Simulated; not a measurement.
# In2NO2: the cost of one run

Method: DFT PBE+D3(BJ), scalar-relativistic, plane waves, PAW.

19 further runs of the same task are left out: 19 set aside as unsound or not needed.

### 1 The system as given

Symmetry: P3m1, No. 156, trigonal system. Conventional cell: a = 3.429 Å, b = 3.429 Å, c = 21.435 Å, α = 90.00°, β = 90.00°, γ = 120.00°. In (site symmetry 3m) is surrounded by 3 O at 2.13 Å. Around O (site symmetry 3m) lie 1 N at 1.93 Å and 3 In at 2.13 Å. Around O (site symmetry 3m) lie 3 In at 2.13 Å. N (site symmetry 3m) has 1 O at 1.93 Å as nearest neighbours.

Structure file:

```cif
data_structure
_symmetry_space_group_name_H-M 'P 1'
_symmetry_Int_Tables_number 1
_cell_length_a 3.4291
_cell_length_b 3.4291
_cell_length_c 21.4352
_cell_angle_alpha 90.000
_cell_angle_beta 90.000
_cell_angle_gamma 120.000
_cell_volume 218.28
loop_
_atom_site_label
_atom_site_type_symbol
_atom_site_fract_x
_atom_site_fract_y
_atom_site_fract_z
_atom_site_occupancy
In1 In 0.00000 0.00000 0.35627 1
In2 In 0.00000 0.00000 0.22386 1
O1 O 0.33333 0.66667 0.39352 1
O2 O 0.33333 0.66667 0.18661 1
N1 N 0.33333 0.66667 0.48356 1
```

This is the geometry of the first run shown, built on a cell relaxed beforehand with the same method.

### 2 The scan

Atoms count from 1 in the order of the input.

N is moved along a line over the surface and along the normal, above a rigid substrate.

- position of N5 along the long diagonal of the hexagonal surface cell, from above O3: 9 values from 0.00 to 5.28 Å, periodic
- height of N5 above the plane of O3: 8 values from −0.30 to 3.13 Å

Nothing else is relaxed. Points are written as (first, second).

### 3 Point (0.00 Å, 1.93 Å)

The cell repeats along c, and a dipole correction in the vacuum removes the field between the copies.

Contents of input.yaml:

```yaml
crystal:
  lattice:
    - [3.4290737793, 0.0, 0.0]
    - [-1.7145368896, 2.9696650043, 0.0]
    - [0.0, 0.0, 21.4352055616]
  atoms:
    - { symbol: In, position: [0.0, 0.0, 0.3562722803] }
    - { symbol: In, position: [0.0, 0.0, 0.2238577085] }
    - { symbol: O, position: [0.3333333333, 0.6666666667, 0.3935210949] }
    - { symbol: O, position: [0.3333333333, 0.6666666667, 0.1866088939] }
    - { symbol: "N", position: [0.3333333333, 0.6666666667, 0.4835598862], spin: 3.0 }
basis:
  ecutwfc: 420
kpoints:
  mp_grid: { grid: [9, 9, 1] }
hamiltonian:
  xc: pbe
  pseudopotentials: { kind: paw, paw: { folder: soft_1 } }
  dispersion: d3bj
scf:
  occupations: { method: gaussian, width: 0.05 }
output:
  forces: true
  eigenvalues: true
  populations: true
magnetization:
  spin_polarized: true
efield:
  axis: 3
  dipole_correction: true
  ramp_width: 0.04
```

On the command line:

```console
$ dft run input.yaml --threads 1 --pin off --max-ram 3072MiB --backend cpu --events-out ev --progress --plain --runs-dir out
```

What time and memory should one allow on 1 thread of Intel Xeon Platinum 8259CL at 2.50GHz (Skylake/Cascade Lake), shared host?

About 21 s, with a peak of 0.5 GiB.
